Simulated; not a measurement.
# Pt: one candidate structure

Where does Pt go from the start given, trigonal selenium type (P3_121, No. 152)?

Program: an electronic-structure code. Level of theory: DFT r2SCAN, scalar-relativistic, plane waves, PAW. These are calculated values, not measurements.

## (1) Starting point

It takes space group P3_121 (No. 152, trigonal). The conventional cell has a = 3.666 Å, b = 3.666 Å, c = 4.159 Å, α = 90.00°, β = 90.00°, γ = 120.00°. Pt (site symmetry 2) has 2 Pt at 1.99 Å as nearest neighbours.

As a file:

```
Pt
1.0
     3.66565    0.00000    0.00000
    -1.83282    3.17454    0.00000
     0.00000    0.00000    4.15880
Pt
3
Direct
  0.22540 0.00000 0.33333
  0.00000 0.22540 0.66667
  0.77460 0.77460 0.00000
```

## (2) A first look at the start

The input, input.yaml:

```yaml
crystal:
  lattice:
    - [3.6656485145, 0.0, 0.0]
    - [-1.8328242573, 3.1745447349, 0.0]
    - [0.0, 0.0, 4.1588009468]
  atoms:
    - { symbol: Pt, position: [0.2254, 0.0, 0.3333333333] }
    - { symbol: Pt, position: [0.0, 0.2254, 0.6666666667] }
    - { symbol: Pt, position: [0.7746, 0.7746, 0.0] }
basis:
  ecutwfc: 500
kpoints:
  mp_grid: { grid: [6, 6, 4] }
hamiltonian:
  xc: r2scan
scf:
  occupations: { method: gaussian, width: 0.1 }
  lower_state_search: "off"
output:
  forces: true
  stress: true
  eigenvalues: true
```

What it wrote (excerpt; [...] marks lines left out):

```text
[...]
SCF converged after 7 iterations
Free energy (F): -37598.044341 eV
[...]
E sigma→0 (E₀):  -37598.037093 eV
Entropy (-TS):   -0.014497 eV (-4.832 meV/atom)
Fermi energy:    22.201947 eV
[...]
--- Forces (eV/Å), atoms counted from 1 ---
  atom   1  Pt    25.38354564     0.00000000     0.00000000
  atom   2  Pt   -12.69177282    21.98279536    -0.00000000
  atom   3  Pt   -12.69177282   -21.98279536     0.00000000
[...]
--- Stress (GPa, compression-positive) ---
       97.265445      -0.000000       0.000000
       -0.000000      97.265445      -0.000000
        0.000000      -0.000000     211.155635
  P = ⅓ Tr σ = 135.2288 GPa (1352.288 kbar)
--- Band table (eV; the first three rows and the last of 24) ---
[...]
```

Wall time 1.6 s (4 threads of an x86-64 CPU, shared host); peak memory 0.57 GiB.

From the probe: pressure 135.2 GPa, largest force 25.38 eV/Å, gap on this mesh none (metal). Stress or forces are large, so a loose relaxation on a coarse mesh comes first.

## (3) A loose first relaxation

Edit input.yaml of step 2 so:

```diff
@@ -22 +22,6 @@
   eigenvalues: true
+relax:
+  adjacent_minimum: "off"
+  f_tol: 0.04
+  max_steps: 70
+  cell: { stress_tol: 0.4 }
```

What it wrote:

```text
Warning: RAYON_NUM_THREADS=4 ignored (pool sized by the plan → 4); use --threads N
Engine: dft, x86_64-unknown-linux-gnu
Pseudopotentials: kind: paw
Pseudopotential: Pt, paw, valence charge 18, recommended cutoff 500 eV (meta_gga), Pt.paw
Functional definition: r2SCAN
  parameter k0 = 0.174
  parameter k1 = 0.065
  parameter a1 = 4.9479
  exchange = r2scan_x(k0 = k0, k1 = k1, a1 = a1)
  correlation = r2scan_c
Crystal: 3 atoms, lattice volume = 48.395 Å³
Basis set: ecut = 500 eV, 1239 PW (Γ), exchange–correlation on 108×108×128 points (64 copies of the dense FFT grid, shifted against one another)
Bands: 33, of which v1, the nominal top of the filled ones, is band 27 counted from 1 (26 counted from 0)
Symmetry: 6 space group operations
Space group: P3121 (ITA 152), of the structure as read, at distance tolerance 3.6e-5 Å
k-points: 24 of 144 (time reversal used)
Non-local potential: Pt, projectors of the file, l = 0: 3, l = 1: 2, l = 2: 2, l = 3: 1
PAW form: soft (Blöchl's): semilocal exchange-correlation on the pseudo side does not see the compensation charge
PAW frozen core: Pt, regenerated for the run's functional (the file was generated under x = pbe(κ = 0.804, μ = 0.2195149727645171), c = pbe(β = 0.06672455060314922))
PAW one-centre angular grid: Pt, 590 points (default); XC on 160 Gauss nodes
Initial density: superposition of atomic densities (neutral atoms: chi_scale 0, normalization atom), corrected by the library's trained network
Initial wavefunctions: pseudopotential atomic-orbital guess
Functional: x = r2scan, c = r2scan; τ floored in thin density (d = 2e-4 eV/Å³)
SCF iter   1: F=-37597.991179 eV  HF=-37598.036384 eV  |F-HF|=4.52e-2  |Δ(HF+E_count)|=         —  Δρ=2.10e-2  dr2=1.35e-1  dr2_τ=3.90e-1  ethr=1.77e-3  ⟨swp⟩=5.7  Hψ=3317  notcnv=0
preconditioner: auto → Kerker (q_TF=auto, 2.779 Å⁻¹)  [metal: Δε(μ)=0.029 eV  Ē_g=10.299 eV  σ=0.100 eV  W_gap=0.16  n_scr=20 (ndim 8)  ℏωp=29.2 eV  f_vac=0.000  D(μ)=2.86/eV (n_scr^D=22)]
SCF iter   2: F=-37598.035333 eV  HF=-37598.024646 eV  |F-HF|=1.07e-2  |Δ(HF+E_count)|=   1.17e-2  Δρ=1.07e-2  dr2=3.29e-2  dr2_τ=2.70e-3  ethr=2.50e-4  ⟨swp⟩=2.6  Hψ=1446  notcnv=0  defer=30
SCF iter   3: F=-37598.043822 eV  HF=-37598.043378 eV  |F-HF|=4.44e-4  |Δ(HF+E_count)|=   1.87e-2  Δρ=2.65e-3  dr2=3.02e-3  dr2_τ=1.75e-4  ethr=6.09e-5  ⟨swp⟩=2.0  Hψ=1272  notcnv=0  defer=30
SCF iter   4: F=-37598.044306 eV  HF=-37598.044152 eV  |F-HF|=1.54e-4  |Δ(HF+E_count)|=   7.75e-4  Δρ=6.92e-4  dr2=2.09e-4  dr2_τ=3.78e-5  ethr=5.59e-6  ⟨swp⟩=2.2  Hψ=1176  notcnv=0  defer=30
SCF iter   5: F=-37598.044335 eV  HF=-37598.044318 eV  |F-HF|=1.67e-5  |Δ(HF+E_count)|=   1.66e-4  Δρ=2.32e-4  dr2=2.51e-5  dr2_τ=1.20e-6  ethr=3.86e-7  ⟨swp⟩=2.2  Hψ=1224  notcnv=0  defer=30
SCF iter   6: F=-37598.044341 eV  HF=-37598.044340 eV  |F-HF|=1.13e-6  |Δ(HF+E_count)|=   2.21e-5  Δρ=5.47e-5  dr2=7.11e-7  dr2_τ=1.36e-7  ethr=4.65e-8  ⟨swp⟩=2.0  Hψ=1119  notcnv=0  defer=30
SCF iter   7: F=-37598.044341 eV  HF=-37598.044341 eV  |F-HF|=4.09e-8  |Δ(HF+E_count)|=   1.36e-6  Δρ=1.15e-5  dr2=4.23e-8  dr2_τ=8.37e-9  ethr=1.85e-10  ⟨swp⟩=9.5  Hψ=3660  notcnv=0
SCF 1 converged in 7 iterations: F = -37598.044341 eV  dr2 = 4.23e-8
relax step   1: F+E_penalty+E_count = -37598.04434134 eV  Δ(F+E_penalty+E_count) = +0.000e0 eV  max|allowed force component| = 2.538e1 eV/Å  Δτ_max = 0.0000 Å  P = +135.229 GPa  Ω = 48.395 Å³  (7 SCF iters, dr2 threshold 1.00e-7 eV, accepted)
Crystal: 3 atoms, lattice volume = 52.094 Å³
Basis set: ecut = 500 eV, 1323 PW (Γ), exchange–correlation on 108×108×128 points (64 copies of the dense FFT grid, shifted against one another)
Initial density: handed on by an earlier stage of this run
Initial wavefunctions: those handed on with the density
iter 1 solved again at ethr=9.95e-4 eV; its pass at ethr=3.10e-3 eV (dr2=5.37e-1 eV) is discarded
SCF iter   1: F=-37607.433785 eV  HF=-37604.151554 eV  |F-HF|=3.28e0  |Δ(HF+E_count)|=         —  Δρ=4.93e-2  dr2=5.39e-1  dr2_τ=2.83e1  ethr=9.95e-4  ⟨swp⟩=1.0  Hψ=4365  notcnv=0
preconditioner: auto → Kerker (q_TF=auto, 2.745 Å⁻¹)  [metal: Δε(μ)=0.063 eV  Ē_g=8.773 eV  σ=0.100 eV  W_gap=0.33  n_scr=20 (ndim 8)  ℏωp=28.2 eV  f_vac=0.000  D(μ)=3.81/eV (n_scr^D=40)]
SCF iter   2: F=-37607.835811 eV  HF=-37607.880473 eV  |F-HF|=4.47e-2  |Δ(HF+E_count)|=    3.73e0  Δρ=2.70e-2  dr2=1.72e-1  dr2_τ=2.29e-2  ethr=9.95e-4  ⟨swp⟩=2.5  Hψ=1672  notcnv=0
SCF iter   3: F=-37607.865927 eV  HF=-37607.875072 eV  |F-HF|=9.14e-3  |Δ(HF+E_count)|=   5.40e-3  Δρ=1.32e-2  dr2=4.76e-2  dr2_τ=5.23e-3  ethr=3.18e-4  ⟨swp⟩=1.0  Hψ=1080  notcnv=0
SCF iter   4: F=-37607.877178 eV  HF=-37607.877295 eV  |F-HF|=1.18e-4  |Δ(HF+E_count)|=   2.22e-3  Δρ=1.85e-3  dr2=1.72e-3  dr2_τ=1.49e-4  ethr=8.81e-5  ⟨swp⟩=2.3  Hψ=1293  notcnv=0
SCF iter   5: F=-37607.877593 eV  HF=-37607.877633 eV  |F-HF|=3.96e-5  |Δ(HF+E_count)|=   3.37e-4  Δρ=5.61e-4  dr2=2.08e-4  dr2_τ=8.85e-6  ethr=3.18e-6  ⟨swp⟩=2.2  Hψ=1203  notcnv=0
SCF iter   6: F=-37607.877646 eV  HF=-37607.877651 eV  |F-HF|=4.60e-6  |Δ(HF+E_count)|=   1.81e-5  Δρ=1.69e-4  dr2=1.66e-5  dr2_τ=1.01e-6  ethr=3.85e-7  ⟨swp⟩=2.0  Hψ=1123  notcnv=0
SCF iter   7: F=-37607.877650 eV  HF=-37607.877653 eV  |F-HF|=2.08e-6  |Δ(HF+E_count)|=   1.76e-6  Δρ=7.54e-5  dr2=3.96e-6  dr2_τ=9.79e-8  ethr=3.08e-8  ⟨swp⟩=2.0  Hψ=1065  notcnv=0
SCF iter   8: F=-37607.877652 eV  HF=-37607.877652 eV  |F-HF|=3.92e-7  |Δ(HF+E_count)|=   6.01e-7  Δρ=3.03e-5  dr2=6.62e-7  dr2_τ=2.31e-8  ethr=7.33e-9  ⟨swp⟩=2.6  Hψ=1112  notcnv=0
SCF iter   9: F=-37607.877652 eV  HF=-37607.877652 eV  |F-HF|=5.61e-8  |Δ(HF+E_count)|=   1.44e-7  Δρ=1.10e-5  dr2=9.54e-8  dr2_τ=2.28e-9  ethr=5.56e-10  ⟨swp⟩=8.3  Hψ=2917  notcnv=0
SCF 2 converged in 9 iterations: F = -37607.877652 eV  dr2 = 9.54e-8
relax step   2: F+E_penalty+E_count = -37607.87765173 eV  Δ(F+E_penalty+E_count) = -9.833e0 eV  max|allowed force component| = 5.286e0 eV/Å  Δτ_max = 0.1950 Å  P = +20.954 GPa  Ω = 52.094 Å³  energy of the carried Pulay correction = -2.064e-3 eV  (9 SCF iters, dr2 threshold 3.00e-7 eV, accepted)
Crystal: 3 atoms, lattice volume = 52.386 Å³
Basis set: ecut = 500 eV, 1305 PW (Γ), exchange–correlation on 108×108×128 points (64 copies of the dense FFT grid, shifted against one another)
iter 1 solved again at ethr=2.02e-4 eV; its pass at ethr=3.10e-3 eV (dr2=1.09e-1 eV) is discarded
SCF iter   1: F=-37608.636772 eV  HF=-37607.269145 eV  |F-HF|=1.37e0  |Δ(HF+E_count)|=         —  Δρ=2.23e-2  dr2=1.10e-1  dr2_τ=5.05e0  ethr=2.02e-4  ⟨swp⟩=1.1  Hψ=4322  notcnv=0
preconditioner: auto → Kerker (q_TF=auto, 2.742 Å⁻¹)  [metal: Δε(μ)=0.048 eV  Ē_g=8.654 eV  σ=0.100 eV  W_gap=0.27  n_scr=20 (ndim 8)  ℏωp=28.1 eV  f_vac=0.000  D(μ)=3.56/eV (n_scr^D=28)]
SCF iter   2: F=-37608.761837 eV  HF=-37608.760894 eV  |F-HF|=9.43e-4  |Δ(HF+E_count)|=    1.49e0  Δρ=1.21e-2  dr2=2.35e-2  dr2_τ=4.67e-3  ethr=2.02e-4  ⟨swp⟩=2.0  Hψ=1680  notcnv=0
SCF iter   3: F=-37608.764944 eV  HF=-37608.764353 eV  |F-HF|=5.90e-4  |Δ(HF+E_count)|=   3.46e-3  Δρ=6.51e-3  dr2=7.65e-3  dr2_τ=9.05e-4  ethr=4.35e-5  ⟨swp⟩=1.0  Hψ=936  notcnv=0
SCF iter   4: F=-37608.766407 eV  HF=-37608.766419 eV  |F-HF|=1.23e-5  |Δ(HF+E_count)|=   2.07e-3  Δρ=7.14e-4  dr2=2.52e-4  dr2_τ=1.32e-5  ethr=1.42e-5  ⟨swp⟩=2.4  Hψ=1380  notcnv=0
SCF iter   5: F=-37608.766476 eV  HF=-37608.766478 eV  |F-HF|=2.26e-6  |Δ(HF+E_count)|=   5.90e-5  Δρ=2.46e-4  dr2=3.26e-5  dr2_τ=1.42e-6  ethr=4.67e-7  ⟨swp⟩=2.0  Hψ=1146  notcnv=0
SCF iter   6: F=-37608.766483 eV  HF=-37608.766485 eV  |F-HF|=1.23e-6  |Δ(HF+E_count)|=   6.17e-6  Δρ=8.12e-5  dr2=4.30e-6  dr2_τ=1.74e-7  ethr=6.03e-8  ⟨swp⟩=2.0  Hψ=1135  notcnv=0
SCF iter   7: F=-37608.766484 eV  HF=-37608.766485 eV  |F-HF|=5.37e-7  |Δ(HF+E_count)|=   2.60e-7  Δρ=3.90e-5  dr2=1.10e-6  dr2_τ=2.61e-8  ethr=7.96e-9  ⟨swp⟩=2.3  Hψ=1155  notcnv=0
SCF iter   8: F=-37608.766485 eV  HF=-37608.766485 eV  |F-HF|=1.06e-7  |Δ(HF+E_count)|=   1.39e-7  Δρ=1.79e-5  dr2=2.09e-7  dr2_τ=5.87e-9  ethr=5.56e-10  ⟨swp⟩=4.8  Hψ=2655  notcnv=0
SCF 3 converged in 8 iterations: F = -37608.766485 eV  dr2 = 2.09e-7
relax step   3: F+E_penalty+E_count = -37608.76648458 eV  Δ(F+E_penalty+E_count) = -8.888e-1 eV  max|allowed force component| = 2.423e0 eV/Å  Δτ_max = 0.0828 Å  P = +6.942 GPa  Ω = 52.386 Å³  energy of the carried Pulay correction = -2.220e-3 eV  (8 SCF iters, dr2 threshold 3.00e-7 eV, accepted)
[... 14 lines left out ...]
relax step   4: F+E_penalty+E_count = -37609.07361259 eV  Δ(F+E_penalty+E_count) = -3.071e-1 eV  max|allowed force component| = 5.853e-1 eV/Å  Δτ_max = 0.0757 Å  P = +0.974 GPa  Ω = 52.062 Å³  energy of the carried Pulay correction = -2.047e-3 eV  (8 SCF iters, dr2 threshold 3.00e-7 eV, accepted)
[... 10 lines left out ...]
relax step   5: F+E_penalty+E_count = -37609.12644606 eV  Δ(F+E_penalty+E_count) = -5.283e-2 eV  max|allowed force component| = 1.453e-1 eV/Å  Δτ_max = 0.0298 Å  P = +0.740 GPa  Ω = 52.377 Å³  energy of the carried Pulay correction = -2.216e-3 eV  (6 SCF iters, dr2 threshold 3.00e-7 eV, accepted)
[... 10 lines left out ...]
relax step   6: F+E_penalty+E_count = -37609.13023686 eV  Δ(F+E_penalty+E_count) = -3.791e-3 eV  max|allowed force component| = 2.751e-3 eV/Å  Δτ_max = 0.0126 Å  P = -0.353 GPa  Ω = 52.791 Å³  energy of the carried Pulay correction = -2.436e-3 eV  (6 SCF iters, dr2 threshold 3.00e-7 eV, accepted)
Basis set: ecut = 500 eV, 1305 PW (Γ), exchange–correlation on 120×120×128 points (64 copies of the dense FFT grid, shifted against one another)
Initial wavefunctions: pseudopotential atomic-orbital guess (no wavefunctions were taken with the density)
iter 1 solved again at ethr=4.58e-8 eV; its pass at ethr=3.10e-3 eV (dr2=2.47e-5 eV) is discarded
SCF iter   1: F=-37609.132443 eV  HF=-37609.131532 eV  |F-HF|=9.11e-4  |Δ(HF+E_count)|=         —  Δρ=6.33e-4  dr2=8.45e-6  dr2_τ=5.40e-5  ethr=4.58e-8  ⟨swp⟩=3.2  Hψ=5024  notcnv=0
preconditioner: auto → Kerker (q_TF=auto, 2.739 Å⁻¹)  [metal: Δε(μ)=0.088 eV  Ē_g=8.520 eV  σ=0.100 eV  W_gap=0.42  n_scr=20 (ndim 8)  ℏωp=28.0 eV  f_vac=0.000  D(μ)=2.74/eV (n_scr^D=22)]
SCF iter   2: F=-37609.132448 eV  HF=-37609.132186 eV  |F-HF|=2.63e-4  |Δ(HF+E_count)|=   6.54e-4  Δρ=3.22e-4  dr2=2.14e-6  dr2_τ=2.56e-5  ethr=1.56e-8  ⟨swp⟩=2.1  Hψ=1257  notcnv=0
SCF iter   3: F=-37609.132450 eV  HF=-37609.132450 eV  |F-HF|=1.75e-7  |Δ(HF+E_count)|=   2.64e-4  Δρ=1.26e-5  dr2=1.20e-8  dr2_τ=2.75e-8  ethr=3.96e-9  ⟨swp⟩=2.2  Hψ=1220  notcnv=0
SCF iter   4: F=-37609.132450 eV  HF=-37609.132450 eV  |F-HF|=6.97e-9  |Δ(HF+E_count)|=   1.75e-7  Δρ=2.65e-6  dr2=1.05e-9  dr2_τ=8.33e-10  ethr=3.56e-12  ⟨swp⟩=5.6  Hψ=3121  notcnv=0
SCF 7 converged in 4 iterations: F = -37609.132450 eV  dr2 = 1.05e-9
relax step   7: F+E_penalty+E_count = -37609.13245046 eV  Δ(F+E_penalty+E_count) = -2.214e-3 eV  max|allowed force component| = 2.687e-3 eV/Å  Δτ_max = 0.0000 Å  P = -0.355 GPa  Ω = 52.791 Å³  stress off target by 3.83e-1 GPa  SCF on the basis re-selected at this cell (its energy is not comparable with the rows above)  (4 SCF iters)
basis re-selected at this cell: Δ(F+E_penalty+E_count) = -2.214e-3 eV, ΔP = -0.002 GPa vs the last step (what re-selecting the basis moved, of the pressure what is left beyond the Pulay correction that the steps carried, after the strain that the cell walked since its last selection, with what the two solves' SCF thresholds leave and, on support functions, any second-order correction that the steps lacked; it is no measure of the basis error at this ecutwfc). The dense FFT grid was sized anew with the basis: this SCF ran on 30×30×32 points, the steps before it on 27×27×32, so part of this shift can come from that change (see relax.cell in the input reference). This SCF's stress stands 3.83e-1 GPa from its target on what of the cell is left free (relax.cell.stress_tol is 4.00e-1 GPa) and its largest allowed force component is 2.69e-3 eV/Å (relax.f_tol is 4.00e-2 eV/Å): within both
SCF converged after 4 iterations
Free energy (F): -37609.132450 eV
Harris-Foulkes:  -37609.132450 eV  (|F-HF|=6.97e-9)
Internal energy: -37609.118759 eV  (E = F + TS)
E sigma→0 (E₀):  -37609.125605 eV
Entropy (-TS):   -0.013691 eV (-4.564 meV/atom)
Fermi energy:    18.749412 eV
--- Per-component energies (eV) ---
  E_band       = -649.402530
  E_kinetic    = 1915.714431
  E_local      = -5270.448385  (includes V_loc(G=0)·N_el)
  E_nonlocal   = 608.028265
  E_hartree    = 1970.374014
  E_xc         = -749.562166
  E_vxc        = -1011.265561  (∫ρ·V_xc dr)
  E_paw        = -28441.431293  (= ΣΔE_a)
  E_vpaw       = -896.904917  (= ΣTr[D̂ρ^β])
  E_aug_tail   = 0.000440  (compensation charges beyond the density's cutoff)
  E_vtau       = 64.724792  (kinetic-family band-sum trace: ∫τ·v_τ [+ j·A + Jᵃ·Aᵃ] dr)
  E_ewald      = -7641.099582
  E_core_change = -0.694483  (= ΣΔE_core)
  E_smearing   = -0.013691  (= −TS)
  E_closure    = -0.000000  (closes the sum)
  Σ components = -37609.132450   (vs F -37609.132450, Δ=0.00e0)
--- Forces (eV/Å), atoms counted from 1 ---
  atom   1  Pt    -0.00268719    -0.00000000     0.00000000
  atom   2  Pt     0.00134359    -0.00232717    -0.00000000
  atom   3  Pt     0.00134359     0.00232717     0.00000000
  max |Σ_I F_I| component: 4.34e-19 eV/Å
--- Stress (GPa, compression-positive) ---
       -0.341098      -0.000000      -0.000000
       -0.000000      -0.341098       0.000000
       -0.000000       0.000000      -0.382864
  P = ⅓ Tr σ = -0.3550 GPa (-3.550 kbar)
--- Band table (eV; the first three rows and the last of 24) ---
  k-point 0: bands = ["-81.3368", "-81.2693", "-81.2693", "-35.0659", "-35.0655", "-35.0655", "-35.0651", "-34.9684", "-34.9684", "-34.7245", "-34.7245", "-34.7038", "10.0107", "12.8577", "12.8577", "14.1990", "14.1990", "14.8189", "14.8189", "14.8189", "14.8189", "17.8210", "17.8225", "17.8225", "17.8241", "18.8504", "19.0159", "19.0159", "22.7403", "22.7403", "30.9968", "30.9991", "30.9991"]
  k-point 1: bands = ["-81.3307", "-81.2915", "-81.2532", "-35.1429", "-35.1429", "-35.0171", "-34.9561", "-34.9561", "-34.8929", "-34.7566", "-34.7566", "-34.7325", "10.7243", "13.1588", "13.1588", "13.7886", "13.7886", "14.1311", "14.2096", "15.3025", "15.3025", "16.8350", "16.8350", "18.5637", "18.7601", "18.7601", "18.8146", "19.8680", "19.8680", "27.6499", "29.5455", "29.5455", "30.4888"]
  k-point 2: bands = ["-81.3140", "-81.3140", "-81.2474", "-35.1707", "-35.1707", "-35.0337", "-34.8427", "-34.8425", "-34.8425", "-34.8423", "-34.8054", "-34.8054", "12.6230", "12.6230", "13.3984", "13.3984", "14.0460", "14.0466", "14.0466", "14.0471", "14.1787", "17.9490", "17.9496", "17.9496", "17.9502", "17.9574", "17.9574", "20.9820", "20.9820", "28.5331", "28.5331", "28.8120", "31.5574"]
  k-point 23: bands = ["-81.2918", "-81.2917", "-81.2917", "-35.2120", "-35.2119", "-35.2119", "-34.8105", "-34.8104", "-34.8104", "-34.7699", "-34.7699", "-34.7697", "14.2481", "14.2487", "14.2487", "14.5436", "14.5436", "14.5450", "14.9695", "14.9695", "14.9703", "16.0335", "16.0335", "16.0341", "17.7925", "17.7928", "17.7928", "21.8562", "21.8571", "21.8571", "23.8444", "23.8447", "23.8447"]
--- Relaxed structure (6 steps of the walk, 6 accepted, 1 SCFs on fresh bases) ---
  F+E_penalty+E_count = -37609.13245046 eV   max|allowed force component| = 2.687e-3 eV/Å   (the final SCF, on the basis selected at the relaxed cell)
  cell:  # Å, volume = 52.7909 Å³
    - [3.8170514365935464, 3.0059874504469877e-11, 3.2095308699323024e-18]
    - [-1.9085257183228055, 3.3056635116268676, -6.419061739952149e-18]
    - [3.641320210610691e-18, -6.306951611405107e-18, 4.1838178436146185]
  atoms:
    - { symbol: Pt, position: [0.33340825291265036, -2.2295315893576717e-21, 0.33333333333333326] }
    - { symbol: Pt, position: [-2.775557561561735e-17, 0.3334082529126503, 0.6666666666666665] }
    - { symbol: Pt, position: [0.6665917470873495, 0.6665917470873495, 1.7615647296308085e-18] }
```

It took 14 s on 4 threads of an x86-64 CPU, shared host; peak memory 0.62 GiB.

The steps of the relaxation:

```csv
step,E - E(step 1) (eV/cell),largest force component (eV/Å),pressure (GPa),volume (Å³)
1,0.0000,25.3835,135.23,48.39
2,-9.8333,5.2860,20.95,52.09
3,-10.7221,2.4234,6.94,52.39
4,-11.0293,0.5853,0.97,52.06
5,-11.0821,0.1453,0.74,52.38
6,-11.0859,0.0028,-0.35,52.79
7,-11.0881,0.0027,-0.36,52.79
```

Step 1 is the start. Step 7 repeats the geometry before it on a plane-wave basis chosen anew for that cell, so its energy need not be comparable with the rows above.

|  | before | after | change |
| --- | --- | --- | --- |
| a (Å) | 3.666 | 3.817 | +4.1 % |
| b (Å) | 3.666 | 3.817 | +4.1 % |
| c (Å) | 4.159 | 4.184 | +0.6 % |
| volume (Å³/atom) | 16.13 | 17.60 | +9.1 % |
| shortest distance (Å) | 1.992 | 2.608 | +30.9 % |
| space group (0.01 Å) | P3_121 | R-3m | changed |

(Part 1 of 2 ends here.)
